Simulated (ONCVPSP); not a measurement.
# Pseudopotential generation for cobalt: ONCV, PBE

Aim: build the potential from the settings below, then test how well it stands in for the atom: other configurations, scattering, ghost states and the plane-wave cutoff that it needs.

Program: ONCVPSP 4.0.1.1 (patched build). Reference atom: PBE, scalar-relativistic, spherical and spin-unpolarised. All values are calculated.

## 1. Starting point

The settings as typed:

| Property | Result |
| --- | --- |
| element | cobalt (Co, Z = 27) |
| type | optimised norm-conserving Vanderbilt (ONCV) |
| frozen core | [Ar] |
| valence charge | 9 |
| reference configuration | 3d7 4s2 |
| partial waves | 4s: rc 2.60 bohr, ncon 4, nbas 9, qcut 3.4 1/bohr, 2 projectors, debl 3.2 Ha; p scattering state at 0.18 Ha: rc 1.95 bohr, ncon 3, nbas 6, qcut 5.6 1/bohr, 2 projectors, debl 2.8 Ha; 3d: rc 1.45 bohr, ncon 5, nbas 10, qcut 15 1/bohr, 2 projectors, debl 2.8 Ha |
| local potential | polynomial inside 1.35 bohr (lpopt 5, dvloc0 0 Ha) |
| core correction | Teter function fitted to the true core (icmod 2), fcfact 0.4 |

An earlier all-electron run gives the scale for the radii.

All-electron outer shells of the reference configuration (PBE, scalar-relativistic, ld1.x):

| shell | level (eV) | outermost node (bohr) | outermost maximum (bohr) |
| --- | --- | --- | --- |
| 3p | -65.64 | 0.28 | 0.68 |
| 3d | -8.20 | – | 0.66 |
| 4s | -5.47 | 0.96 | 2.32 |
| 4p | -1.28 | 1.05 | 3.25 |

## 2. The generation run

Co.dat reads:

```
# ATOM AND REFERENCE CONFIGURATION
# atsym  z   nc   nv     iexc    psfile
  Co 27.00    5    2        4      upf
#
#   n    l    f
    1    0    2.00
    2    0    2.00
    2    1    6.00
    3    0    2.00
    3    1    6.00
    3    2    7.00
    4    0    2.00
#
# PSEUDOPOTENTIAL AND OPTIMIZATION
# lmax
    2
#
#   l,   rc,      ep,       ncon, nbas, qcut
    0    2.60    0.00    4    9    3.40
    1    1.95    0.18    3    6    5.60
    2    1.45    0.00    5   10   15.00
#
# LOCAL POTENTIAL
# lloc, lpopt,  rc(5),   dvloc0
    4    5    1.35    0.00
#
# VANDERBILT-KLEINMAN-BYLANDER PROJECTORs
# l, nproj, debl
    0    2    3.20
    1    2    2.80
    2    2    2.80
#
# MODEL CORE CHARGE
# icmod, fcfact, rcfact
    2    0.40    1.00
#
# LOG DERIVATIVE ANALYSIS
# epsh1, epsh2, depsh
   -2.00    5.00    0.02
#
# OUTPUT GRID
# rlmax, drl
    6.00    0.01
#
# TEST CONFIGURATIONS
# ncnf
    4
# nvcnf
#   n    l    f
    2
    3    2    7.00
    4    0    1.00
#
    2
    3    2    7.00
    4    0    0.00
#
    2
    3    2    6.00
    4    0    0.00
#
    3
    3    2    7.00
    4    0    0.00
    4    1    2.00
#
```

Started as:

```sh
$ oncvpsp.x < Co.dat > Co.out
```

Output in Co.out (without the consistency checks and plot data):

```text
ONCVPSP  (Optimized Norm-Conservinng Vanderbilt PSeudopotential)
scalar-relativistic version 4.0.1.1, modified

#   n    l    f        energy (Ha)
    1    0    2.00    -2.7904129E+02
    2    0    2.00    -3.3037771E+01
    2    1    6.00    -2.8294827E+01
    3    0    2.00    -3.7633027E+00
    3    1    6.00    -2.4121014E+00
    3    2    7.00    -3.0149814E-01
    4    0    2.00    -2.0102196E-01

Reference configufation results
  iterations    28
  all-electron total energy (Ha)   -1.39314596D+03

Begin loop to  construct optimized pseudo wave functions
and semi-local pseudopoentials for all angular momenta

   Wellstate for l =  0  n =  7
     eigenvalue =   2.9990
     asymptotic potential =   3.4990
     half-point radius =  4.6551

Calculating optimized projector #   1

 for l=   0

    Fraction of norm inside rc  0.462876
    Optimizing pswf for qcut=   3.40 a_B^-1,  ecut=   5.78 Ha
    Residual kinetic energy error=  4.24D-05 Ha

    Energy error per electron        Cutoff
         Ha          eV             Ha
         0.01000     0.27211        2.41
         0.00100     0.02721        4.01
         0.00010     0.00272        5.39
         0.00001     0.00027       18.31

Calculating optimized projector #   2

 for l=   0

    Fraction of norm inside rc  0.172128
    Optimizing pswf for qcut=   3.40 a_B^-1,  ecut=   5.78 Ha
    Residual kinetic energy error=  1.57D-02 Ha

    Energy error per electron        Cutoff
         Ha          eV             Ha
         0.01000     0.27211        6.00
         0.00100     0.02721       16.78
         0.00010     0.00272       42.74
         0.00001     0.00027       48.80

   Wellstate for l =  1  n =  4
     eigenvalue =   0.1800
     asymptotic potential =   0.6800
     half-point radius =  3.2904

   Wellstate for l =  1  n =  6
     eigenvalue =   2.9800
     asymptotic potential =   3.4800
     half-point radius =  3.6831

Calculating optimized projector #   1

 for l=   1

    Fraction of norm inside rc  0.223721
    Optimizing pswf for qcut=   5.60 a_B^-1,  ecut=  15.69 Ha
    Residual kinetic energy error=  1.64D-05 Ha

    Energy error per electron        Cutoff
         Ha          eV             Ha
         0.01000     0.27211        1.87
         0.00100     0.02721        5.69
         0.00010     0.00272       12.49
         0.00001     0.00027       26.77

Calculating optimized projector #   2

 for l=   1

    Fraction of norm inside rc  0.139769
    Optimizing pswf for qcut=   5.60 a_B^-1,  ecut=  15.69 Ha
    Residual kinetic energy error=  3.41D-03 Ha

    Energy error per electron        Cutoff
         Ha          eV             Ha
         0.01000     0.27211       12.79
         0.00100     0.02721       36.76
         0.00010     0.00272       62.77

   Wellstate for l =  2  n =  5
     eigenvalue =   2.4985
     asymptotic potential =   2.9985
     half-point radius =  3.1598

Calculating optimized projector #   1

 for l=   2

    Fraction of norm inside rc  0.791703
    Optimizing pswf for qcut=  14.99 a_B^-1,  ecut= 112.40 Ha
    Residual kinetic energy error=  2.05D-07 Ha

    Energy error per electron        Cutoff
         Ha          eV             Ha
         0.01000     0.27211       53.62
         0.00100     0.02721       65.24
         0.00010     0.00272       75.12
         0.00001     0.00027       83.39

Calculating optimized projector #   2

 for l=   2

    Fraction of norm inside rc  0.109603
    Optimizing pswf for qcut=  14.99 a_B^-1,  ecut= 112.40 Ha
    Residual kinetic energy error=  4.73D-09 Ha

    Energy error per electron        Cutoff
         Ha          eV             Ha
         0.01000     0.27211       53.69
         0.00100     0.02721       67.95
         0.00010     0.00272       79.90
         0.00001     0.00027       89.93

Construct Vanderbilt / Kleinmman-Bylander projectors

B matrix Hermiticity error, ll=   0
   1   2    8.0645E-05

  Orthonormal projector coefficients  6.4816E+00  7.6846E-01

B matrix Hermiticity error, ll=   1
   1   2   -1.4271E-04

  Orthonormal projector coefficients  4.8055E+00  7.8752E-01

B matrix Hermiticity error, ll=   2
   1   2   -2.5740E-04

  Orthonormal projector coefficients -1.4879E+01 -4.1851E+00

Model core correction analysis
  based on d2Exc/dn_idn_j

d2excae - all-electron derivatives

   -2.608453D-02   -6.826850D-03
   -6.825291D-03   -3.164991D-02

d2excps - pseudofunction derivatives with no core correction

   -4.723523D-02   -7.729204D-03
   -7.727175D-03   -3.245480D-02

rms 2nd derivative error    1.060221E-02

amplitude prefactor, scale prefactor
    4.5448    1.3465

d2excps - pseudofunction derivatives with core correction

   -3.564058D-02   -7.011146D-03
   -7.009698D-03   -3.157681D-02

rms 2nd derivative error    4.779940E-03

Pseudoatom total energy  -28.782354

Diagnostic tests using Vanderbilt-Kleinman-Bylander pseudopotentials
  1 or more projectors used as specified by nproj input data

   l    rcore       rmatch      e in        delta e   norm test  slope test

   0   2.6109829   2.6902580  -0.2010220  -0.0000005   1.0000058   1.0000119
   0   2.6109829   2.6902580   2.9989780   0.0000319   1.0000510   1.0000510

   1   1.9593001   2.0187887   0.1800000  -0.0000683   0.9999839   0.9999839
   1   1.9593001   2.0187887   2.9800000   0.0000182   1.0004797   1.0004797

   2   1.4527869   1.4968967  -0.3014981  -0.0000027   1.0001015   1.0001114
   2   1.4527869   1.4968967   2.4985019   0.0000611   1.0001672   1.0001672

 Testing for bound ghosts
   n   l    E NL Schr. Eq   E Basis Diag.   E Cutoff

   1   0       -0.201023       -0.199475     50.97

   2   1       -0.047007        0.009921     39.54

   3   2       -0.301501       -0.299007    262.70

 Testing for highly-localized positive-energy ghosts
       l    <radius>/rc     E Basis Diag.   E Cutoff

       0        0.362971        1.979116     50.97  WARNING - GHOST(+)

       1        0.922674        4.233676     39.54  WARNING - GHOST(+)

Test configuration 0

   n   l     f        eae           eps        diff
   1   0  2.0000 -279.04129361
   2   0  2.0000  -33.03777093
   2   1  6.0000  -28.29482653
   3   0  2.0000   -3.76330270
   3   1  6.0000   -2.41210144
   3   2  7.0000   -0.30149814   -0.30150086   -2.72D-06
   4   0  2.0000   -0.20102196   -0.20102250   -5.42D-07

    Total energies and differences
      AE_ref= -1.39314596D+03  AE_tst= -1.39314596D+03  dif=  0.00D+00
      PS_ref= -2.87823537D+01  PS_tst= -2.87823537D+01  dif= -2.59D-13
      PSP excitation error=  2.59D-13

Test configuration 1

   n   l     f        eae           eps        diff
   1   0  2.0000 -279.36759378
   2   0  2.0000  -33.35691557
   2   1  6.0000  -28.61456758
   3   0  2.0000   -4.08745788
   3   1  6.0000   -2.73676600
   3   2  7.0000   -0.62324404   -0.62184836    1.40D-03
   4   0  1.0000   -0.46903058   -0.46954280   -5.12D-04

    Total energies and differences
      AE_ref= -1.39314596D+03  AE_tst= -1.39281409D+03  dif=  3.32D-01
      PS_ref= -2.87823537D+01  PS_tst= -2.84502475D+01  dif=  3.32D-01
      PSP excitation error= -2.38D-04

Test configuration 2

   n   l     f        eae           eps        diff
   1   0  2.0000 -279.74961545
   2   0  2.0000  -33.72818336
   2   1  6.0000  -28.98672406
   3   0  2.0000   -4.46431717
   3   1  6.0000   -3.11384592
   3   2  7.0000   -0.99457889   -0.99229779    2.28D-03

    Total energies and differences
      AE_ref= -1.39314596D+03  AE_tst= -1.39219723D+03  dif=  9.49D-01
      PS_ref= -2.87823537D+01  PS_tst= -2.78321612D+01  dif=  9.50D-01
      PSP excitation error= -1.47D-03

Test configuration 3

   n   l     f        eae           eps        diff
   1   0  2.0000 -280.48161099
   2   0  2.0000  -34.48219464
   2   1  6.0000  -29.73874515
   3   0  2.0000   -5.17238321
   3   1  6.0000   -3.81319088
   3   2  6.0000   -1.65982375   -1.67299335   -1.32D-02

    Total energies and differences
      AE_ref= -1.39314596D+03  AE_tst= -1.39087905D+03  dif=  2.27D+00
      PS_ref= -2.87823537D+01  PS_tst= -2.65096694D+01  dif=  2.27D+00
      PSP excitation error= -5.77D-03

Test configuration 4

   n   l     f        eae           eps        diff
   1   0  2.0000 -279.16892947
   2   0  2.0000  -33.15807640
   2   1  6.0000  -28.41553983
   3   0  2.0000   -3.89053046
   3   1  6.0000   -2.53962968
   3   2  7.0000   -0.42460437   -0.42521539   -6.11D-04
   4   1  2.0000   -0.10258486   -0.10274499   -1.60D-04

    Total energies and differences
      AE_ref= -1.39314596D+03  AE_tst= -1.39281598D+03  dif=  3.30D-01
      PS_ref= -2.87823537D+01  PS_tst= -2.84519176D+01  dif=  3.30D-01
      PSP excitation error= -4.66D-04
```

Run time: 5.5 s. Hardware: 1 thread of Neoverse-N1, shared host.

All-electron and pseudo partial waves u(r) = r·R(r), from the program's wave files:

```
r (bohr)   3d AE   3d PS
   0.130  0.1431  0.0362
   0.260  0.4778  0.2372
   0.390  0.7527  0.5813
   0.520  0.9043  0.8945
   0.650  0.9522  1.0386
   0.780  0.9341  1.0187
   0.910  0.8808  0.9239
   1.040  0.8122  0.8248
   1.170  0.7393  0.7410
   1.300  0.6678  0.6678
   1.430  0.6007  0.6006
   1.560  0.5391  0.5390
   1.690  0.4833  0.4832
   1.820  0.4331  0.4331
   1.950  0.3882  0.3882
   2.080  0.3482  0.3481
   2.210  0.3124  0.3123
   2.340  0.2804  0.2804
   2.470  0.2518  0.2518
   2.600  0.2262  0.2262
   2.730  0.2032  0.2032
   2.860  0.1827  0.1827
   2.990  0.1642  0.1642
   3.120  0.1476  0.1476
   3.250  0.1328  0.1327
   3.380  0.1194  0.1194
```

Densities times 4π (e/bohr³); a dash where the program caps the true core:

```
r (bohr)  pseudo valence  true core  model core
   0.130          0.5645          –       14.36
   0.390           15.58      70.55       11.97
   0.650           17.93      28.47       8.275
   0.910           7.315      10.19       4.671
   1.170            2.95      2.824       2.096
   1.430           1.412     0.7287      0.7135
   1.690          0.7651     0.1859      0.1676
   1.950          0.4646    0.04789     0.02152
   2.210          0.3035    0.01253   0.0004843
   2.470           0.204   0.003337   0.0002498
   2.730          0.1388  0.0009016   0.0001886
   2.990         0.09504  0.0002468   8.433e-06
   3.250         0.06518  6.826e-05   1.012e-05
```

## 3. The configuration tests of the same run

The tests as a table, with energies relative to 3d7 4s2.

| valence configuration | charge | ΔE all-electron (eV) | error AE − PS (meV) |
| --- | --- | --- | --- |
| 3d7 4s1 | +1 | 9.031 | -6.5 |
| 3d7 4s0 | +2 | 25.816 | -40 |
| 3d6 4s0 | +3 | 61.686 | -157 |
| 3d7 4s0 4p2 | 0 | 8.979 | -13 |

## 4. Logarithmic derivatives

Taken from the files of the generation run. The phase is arctan(r·R′/R) of the radial function R, unwrapped, with energies in Ha. A pole is an energy at which the radial function vanishes at the test radius. The pseudo phase is shifted by a multiple of π to meet the all-electron one at the reference energy. Levels narrower than the energy grid can be missing from the poles. The last column is the largest difference on the grid between −0.5 and +0.5 Ha.

```tsv
channel	radius (bohr)	reference (Ha)	poles AE	poles PS	window around the reference with phases within 0.05 rad (Ha)	largest difference near zero (rad)
s	2.64	-0.20	0.60, 4.45	0.59, 2.00, 4.44	below 1.5	0.002
p	1.98	0.18	2.91	2.90, 4.73	-1.8 to 4.0	0.009
d	1.47	-0.30	0.32	0.32	the whole range	0.000
```

Phases (rad) along the scan:

```
E (Ha)    p AE    p PS    s AE    s PS
 -1.98   1.305   1.235   1.299   1.298
 -1.62   1.228   1.189   1.248   1.246
 -1.26   1.149   1.123   1.159   1.157
 -0.90   1.039   1.020   0.959   0.957
 -0.54   0.855   0.842   0.263   0.260
 -0.18   0.501   0.495  -0.999  -0.999
  0.18  -0.137  -0.137  -1.397  -1.398
  0.54  -0.760  -0.763  -1.553  -1.556
  0.90  -1.099  -1.105  -1.658  -1.664
  1.26  -1.276  -1.281  -1.772  -1.788
  1.62  -1.381  -1.386  -1.979  -2.049
  1.98  -1.453  -1.456  -2.715  -4.452
  2.34  -1.506  -1.507  -4.059  -7.156
  2.70  -1.549  -1.549  -4.416  -7.557
  3.06  -1.587  -1.587  -4.542  -7.684
  3.42  -1.623  -1.626  -4.609  -7.750
  3.78  -1.661  -1.680  -4.653  -7.794
  4.14  -1.706  -1.847  -4.687  -7.829
  4.50  -1.762  -4.577  -4.716  -7.859
  4.86  -1.844  -4.746  -4.745  -7.889
```

## 5. Plane-wave cutoff and ghosts

Read off the output, the cutoffs (Ha) at which the residual kinetic energy of the hardest occupied pseudo-wave falls to 1 and 0.1 mHa per electron: 65 Ha and 75 Ha.

The program's own ghost test: no bound ghost flagged; GHOST(+) flagged for s at 53.9 eV, p at 115.2 eV.

Cutoff (Ha) at which the first wave of each channel reaches a given error (Ha per electron):

```
  error     s     p     d
1.0e-02   2.4   1.9  53.6
3.2e-03   3.3   3.6  59.7
1.0e-03   4.0   5.7  65.2
3.2e-04   4.7  10.4  70.3
1.0e-04   5.4  12.5  75.1
3.2e-05   6.1  14.4  79.3
1.0e-05  18.3  26.8  83.4
```

## 6. Results

| quantity | value |
| --- | --- |
| cutoffs for 1 and 0.1 mHa per electron, occupied waves | 65 Ha and 75 Ha |
| bound ghosts | none found |
| GHOST(+) flags | s at 54 eV, p at 115 eV |
| largest test error (AE − PS) | -157 meV, for 3d6 4s0 |
| largest phase difference near zero energy, channels read | 0.009 rad |
| rms error of d²Exc/dn², without and with the model core | 10.60 and 4.78 mHa |

What this shows: By total energies transferability is fair for so large an energy: the largest error is 157 meV on 61.7 eV, for 3d6 4s0. That test lies far up in energy; among those under 40 eV, nearer to bonding, the largest error is 40 meV. It counts as very hard, with 65 Ha needed at the looser tolerance. At the looser tolerance the 3d wave is the slowest; 4s needs 4 Ha. It is free of bound ghosts as far as tested. Near zero energy the phases of the channels with partial waves agree within 0.009 rad. The program also flags highly localised states, GHOST(+) (s, p).
